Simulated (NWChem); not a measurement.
**the pair GeH2S···H2O, step by step**

We compute the energy (singlet GeH4SO, B3LYP-D3(0)/def2-TZVP), then a single-point energy (singlet GeH2S, B3LYP-D3(0)/def2-TZVP), then the energy (singlet H2O, B3LYP-D3(0)/def2-TZVP), then a single-point energy (singlet GeH2S, B3LYP-D3(0)/def2-TZVP), then the energy (singlet H2O, B3LYP-D3(0)/def2-TZVP) of GeH4OS and its partners. 

The results are computed with NWChem 7.3.0.

**1. The structure to begin with**

The species is GeH4SO (7 atoms), meant as a singlet with charge 0. The two molecules were placed rigidly side by side, at 1.1 times their contact distance; the pair isn't optimised.

Bond lengths: S1–Ge2 2.225 Å, S1–H3 1.342 Å, Ge2–H4 1.595 Å, O5–H6 0.960 Å, O5–H7 0.960 Å. Angles: S1–Ge2–H4 93.7°, Ge2–S1–H3 100.2°, H6–O5–H7 105.1°.

**2. A single-point energy at B3LYP-D3(0)/def2-TZVP (run 1)**

The input, geh4os.nw:

```
start geh4os
title "GeH4OS B3LYP"
memory total 2200 mb

geometry units bohr noautosym nocenter noautoz
 S     -0.86388830    -2.24267027     0.52292501
 Ge    -1.61675519     1.42281259    -1.39571392
 H      1.44630189    -1.78970292     1.46684321
 H      1.03434159     2.60956060    -0.59409210
 O     -2.94853967    -5.19846649    -5.77405817
 H     -1.80000193    -6.60073776    -5.82464614
 H     -1.90616674    -3.72858082    -5.97578644
end

basis spherical bse
 * library def2-TZVP
end

dft
 xc b3lyp
 disp vdw 3
 grid fine
 convergence energy 1e-08
 maxiter 100
 mulliken
 print low
end

task dft energy
```

Started as:

```sh
$ nwchem geh4os.nw > geh4os.out
```

Output:

```text
[...]
 d= 0,ls=0.0,diis     1  -2552.8627908868 -2.77D+03  7.02D-03  1.25D+00     4.6
[...]
 d= 0,ls=0.0,diis    11  -2552.9432796280 -2.45D-10  1.02D-07  2.22D-10    37.7
         Total DFT energy =    -2552.943279628018
      One electron energy =    -3992.215194174791
           Coulomb energy =     1332.925346105811
    Exchange-Corr. energy =     -114.859174680427
 Nuclear repulsion energy =      221.208014707019
    Dispersion correction =       -0.002271585630
[...]
      Total Density - Mulliken Population Analysis
     ---------------------------------------------
    Atom       Charge   Shell Charges
 -----------   ------   -------------------------------------------------------
    1 S   16    16.28   2.01  0.47  1.49  1.13  0.75  4.19  1.66  0.96  2.32  1.21  0.03  0.06  0.01
    2 Ge  32    31.82   2.00  2.00  1.18  0.77  1.12  0.76  5.98  4.44  1.56  1.07  0.80  8.84  1.09  0.10  0.09  0.02
    3 H    1     0.85   0.25  0.46  0.11  0.02
    4 H    1     1.05   0.24  0.53  0.27  0.01
    5 O    8     8.62   0.79  1.18  0.60  0.89  0.35  1.93  1.85  1.02  0.00  0.02  0.00
    6 H    1     0.69   0.26  0.33  0.05  0.05
    7 H    1     0.69   0.26  0.33  0.05  0.05
[...]
```

Run time: 38 s. Hardware: 1 thread of Intel Xeon 6975P-C (Granite Rapids), shared host; peak memory 0.13 GiB.

**3. GeH2S: the energy at B3LYP-D3(0)/def2-TZVP (run 2)**

The input, work.nw:

```
start work
memory total 2200 mb
geometry units angstroms noautosym nocenter noautoz
 S       -0.457150      -1.186770       0.276720
 Ge      -0.855550       0.752920      -0.738580
 H        0.765350      -0.947070       0.776220
 H        0.547350       1.380920      -0.314380
end
basis spherical bse
 * library def2-TZVP
end
dft
 xc b3lyp
 mult 1
 disp vdw 3
 grid fine
 convergence energy 1e-08
 iterations 100
 mulliken
 noprint "final vectors analysis"
end
task dft
```

Started as:

```sh
$ nwchem work.nw > work.out
```

Output:

```text
[...]
          Wavefunction type:  closed shell.
          No. of atoms     :     4
          No. of electrons :    50
[...]
          Charge           :     0
          Spin multiplicity:     1
[...]
          AO basis - number of functions:    97
[...]
              XC Information
              --------------
                         B3LYP Method XC Potential
                     Hartree-Fock (Exact) Exchange  0.200
                        Slater Exchange Functional  0.800 local
                    Becke 1988 Exchange Functional  0.720 non-local
              Lee-Yang-Parr Correlation Functional  0.810
                  VWN I RPA Correlation Functional  0.190 local
[...]
 d= 0,ls=0.0,diis     1  -2476.4407214882 -2.62D+03  7.60D-03  8.16D-01     2.5
[...]
 d= 0,ls=0.0,diis     8  -2476.4794133959  5.09D-11  6.43D-06  7.45D-07    14.5
         Total DFT energy =    -2476.479413395931
      One electron energy =    -3741.022166418641
           Coulomb energy =     1222.112188914398
    Exchange-Corr. energy =     -105.517002193824
 Nuclear repulsion energy =      147.948438775538
    Dispersion correction =       -0.000872473403
[...]
      Total Density - Mulliken Population Analysis
     ---------------------------------------------
    Atom       Charge   Shell Charges
 -----------   ------   -------------------------------------------------------
    1 S   16    16.30   2.01  0.47  1.49  1.13  0.75  4.19  1.66  0.96  2.33  1.23  0.03  0.05  0.01
    2 Ge  32    31.81   2.00  2.00  1.18  0.77  1.12  0.76  5.98  4.44  1.56  1.07  0.79  8.84  1.09  0.10  0.08  0.02
    3 H    1     0.85   0.25  0.46  0.11  0.02
    4 H    1     1.05   0.24  0.54  0.27  0.01
[...]
```

Wall time 15 s (1 thread of Intel Xeon 6975P-C (Granite Rapids), shared host); peak memory 0.12 GiB.

**4. H2O: the energy at B3LYP-D3(0)/def2-TZVP (run 3)**

The input, geom.nw:

```
start geom
title "H2O energy"
memory stack 880 mb heap 220 mb global 1100 mb
geometry units au noautosym nocenter noautoz
O   -2.94853967  -5.19846649  -5.77405817
H   -1.80000193  -6.60073776  -5.82464614
H   -1.90616674  -3.72858082  -5.97578644
end
basis "ao basis" spherical bse
O library def2-TZVP
H library def2-TZVP
end
dft
xc b3lyp
disp vdw 3
grid fine
convergence energy 1e-08
maxiter 100
mulliken
print low
end
task dft energy
```

Started as:

```sh
$ nwchem geom.nw > geom.out
```

Output:

```text
[...]
 d= 0,ls=0.0,diis     1    -76.4229501230 -8.56D+01  1.37D-02  4.22D-01     0.3
[...]
 d= 0,ls=0.0,diis     7    -76.4629826234 -6.33D-10  1.02D-07  1.04D-11     1.0
         Total DFT energy =      -76.462982623423
      One electron energy =     -123.068356157701
           Coulomb energy =       46.777989465494
    Exchange-Corr. energy =       -9.343920742106
 Nuclear repulsion energy =        9.171313034130
    Dispersion correction =       -0.000008223240
[...]
      Total Density - Mulliken Population Analysis
     ---------------------------------------------
    Atom       Charge   Shell Charges
 -----------   ------   -------------------------------------------------------
    1 O    8     8.63   0.79  1.18  0.60  0.89  0.35  1.93  1.84  1.03  0.00  0.02  0.00
    2 H    1     0.69   0.26  0.33  0.05  0.05
    3 H    1     0.69   0.26  0.33  0.05  0.05
[...]
```

Wall time 1.6 s (1 thread of Intel Xeon 6975P-C (Granite Rapids), shared host); peak memory 0.11 GiB.

**5. GeH2S among ghost functions: a single-point energy at B3LYP-D3(0)/def2-TZVP (with ghost functions) (run 4)**

The input, work.nw:

```
start work
title "GeH2S"
memory stack 880 mb heap 220 mb global 1100 mb

geometry units au noautosym nocenter noautoz
  S  -0.86388830 -2.24267027  0.52292501
  Ge -1.61675519  1.42281259 -1.39571392
  H   1.44630189 -1.78970292  1.46684321
  H   1.03434159  2.60956060 -0.59409210
  bqO     -2.948540    -5.198466    -5.774058
  bqH     -1.800002    -6.600738    -5.824646
  bqH     -1.906167    -3.728581    -5.975786
end

basis spherical bse
  S library def2-TZVP
  Ge library def2-TZVP
  H library def2-TZVP
  bqO library O def2-TZVP
  bqH library H def2-TZVP
end

dft
  xc b3lyp
  disp vdw 3
  grid fine
  convergence energy 1e-08
  maxiter 100
  mulliken
  print low
end

task dft energy
```

Started as:

```sh
$ nwchem work.nw > work.out
```

Output:

```text
[...]
 d= 0,ls=0.0,diis     1  -2476.4408096714 -2.62D+03  5.26D-03  8.16D-01     4.6
[...]
 d= 0,ls=0.0,diis     8  -2476.4795334471  3.24D-10  4.48D-06  7.54D-07    27.1
         Total DFT energy =    -2476.479533447095
      One electron energy =    -3741.011028820284
           Coulomb energy =     1222.100452265234
    Exchange-Corr. energy =     -105.516512754799
 Nuclear repulsion energy =      147.948428336348
    Dispersion correction =       -0.000872473594
[...]
      Total Density - Mulliken Population Analysis
     ---------------------------------------------
    Atom       Charge   Shell Charges
 -----------   ------   -------------------------------------------------------
    1 S   16    16.29   2.01  0.47  1.49  1.13  0.75  4.19  1.66  0.96  2.33  1.23  0.03  0.05  0.01
    2 Ge  32    31.81   2.00  2.00  1.18  0.77  1.12  0.76  5.98  4.44  1.56  1.07  0.79  8.84  1.09  0.10  0.08  0.02
    3 H    1     0.85   0.25  0.46  0.11  0.02
    4 H    1     1.05   0.24  0.54  0.27  0.01
    5 X    0    -0.00  -0.00  0.00 -0.00  0.00 -0.00 -0.00  0.00 -0.00  0.00 -0.00 -0.00
    6 X    0     0.00   0.00 -0.00  0.00  0.00
    7 X    0     0.00   0.00 -0.00  0.00 -0.00
[...]
```

Wall time 28 s (1 thread of Intel Xeon 6975P-C (Granite Rapids), shared host); peak memory 0.13 GiB.

**6. H2O among ghost functions: a single-point energy at B3LYP-D3(0)/def2-TZVP (with ghost functions) (run 5)**

The input, sp.nw:

```
start sp
title "H2O"
memory total 2200 mb

geometry noautosym nocenter noautoz
  O       -1.560300      -2.750910      -3.055500
  H       -0.952520      -3.492960      -3.082270
  H       -1.008700      -1.973080      -3.162250
  bqS     -0.457150    -1.186770     0.276720
  bqGe    -0.855550     0.752920    -0.738580
  bqH      0.765350    -0.947070     0.776220
  bqH      0.547350     1.380920    -0.314380
end

basis spherical bse
  O library def2-TZVP
  H library def2-TZVP
  bqS library S def2-TZVP
  bqGe library Ge def2-TZVP
  bqH library H def2-TZVP
end

dft
  xc b3lyp
  disp vdw 3
  grid fine
  convergence energy 1e-08
  iterations 100
  mulliken
  print low
end

task dft energy
```

Started as:

```sh
$ nwchem sp.nw > sp.out
```

Output:

```text
[...]
 d= 0,ls=0.0,diis     1    -76.4233146569 -8.56D+01  4.33D-03  4.22D-01     2.7
[...]
 d= 0,ls=0.0,diis     7    -76.4634593097 -7.09D-10  3.32D-08  1.51D-11    18.4
         Total DFT energy =      -76.463459309750
      One electron energy =     -123.056936278441
           Coulomb energy =       46.764342828897
    Exchange-Corr. energy =       -9.342171321747
 Nuclear repulsion energy =        9.171313684777
    Dispersion correction =       -0.000008223236
[...]
      Total Density - Mulliken Population Analysis
     ---------------------------------------------
    Atom       Charge   Shell Charges
 -----------   ------   -------------------------------------------------------
    1 O    8     8.63   0.79  1.18  0.60  0.89  0.35  1.93  1.85  1.03  0.00  0.02  0.00
    2 H    1     0.68   0.26  0.33  0.04  0.05
    3 H    1     0.68   0.26  0.33  0.05  0.05
    4 X    0     0.00   0.00  0.00 -0.00  0.00 -0.00  0.00 -0.00  0.00 -0.00  0.00 -0.00  0.00  0.00
    5 X    0     0.00  -0.00 -0.00 -0.00  0.00 -0.00  0.00 -0.00 -0.00  0.00 -0.00  0.00 -0.00  0.00 -0.00  0.00 -0.00
    6 X    0     0.00  -0.00  0.00  0.00 -0.00
    7 X    0     0.00  -0.00  0.00  0.00 -0.00
[...]
```

It took 19 s on 1 thread of Intel Xeon 6975P-C (Granite Rapids), shared host; peak memory 0.13 GiB.

**7. Results**

| quantity | value |
| --- | --- |
| run 1, B3LYP-D3(0)/def2-TZVP: total energy | -2552.94328 Eh |
| run 1, B3LYP-D3(0)/def2-TZVP: dispersion energy | -5.96 kJ/mol |
| GeH2S: total energy | -2476.47941 Eh |
| GeH2S: dipole moment | 0.87 D |
| GeH2S: dispersion energy | -2.29 kJ/mol |
| H2O: total energy | -76.46298 Eh |
| H2O: dispersion energy | -0.02 kJ/mol |
| GeH2S among ghost functions: total energy | -2476.47953 Eh |
| GeH2S among ghost functions: dispersion energy | -2.29 kJ/mol |
| H2O among ghost functions: total energy | -76.46346 Eh |
| H2O among ghost functions: dispersion energy | -0.02 kJ/mol |
| interaction energy of the rigid parts GeH2S and H2O (parts in their own basis; closest atoms 3.57 Å apart) | -0.024 eV |
| interaction energy of the rigid parts GeH2S and H2O (parts in the whole basis, counterpoise; closest atoms 3.57 Å apart) | -0.008 eV |

The interaction energy of the rigid parts GeH2S and H2O (parts in their own basis; closest atoms 3.57 Å apart) is −0.02 eV (−2.3 kJ/mol): the parts attract. Without counterpoise this holds the superposition error of the basis. The interaction energy of the rigid parts GeH2S and H2O (parts in the whole basis, counterpoise; closest atoms 3.57 Å apart) is −0.01 eV (−0.8 kJ/mol). The basis-set superposition error is 1.6 kJ/mol. Mulliken charges (GeH2S) run from -0.30 on S1 to +0.19 on Ge2; they depend strongly on the basis.
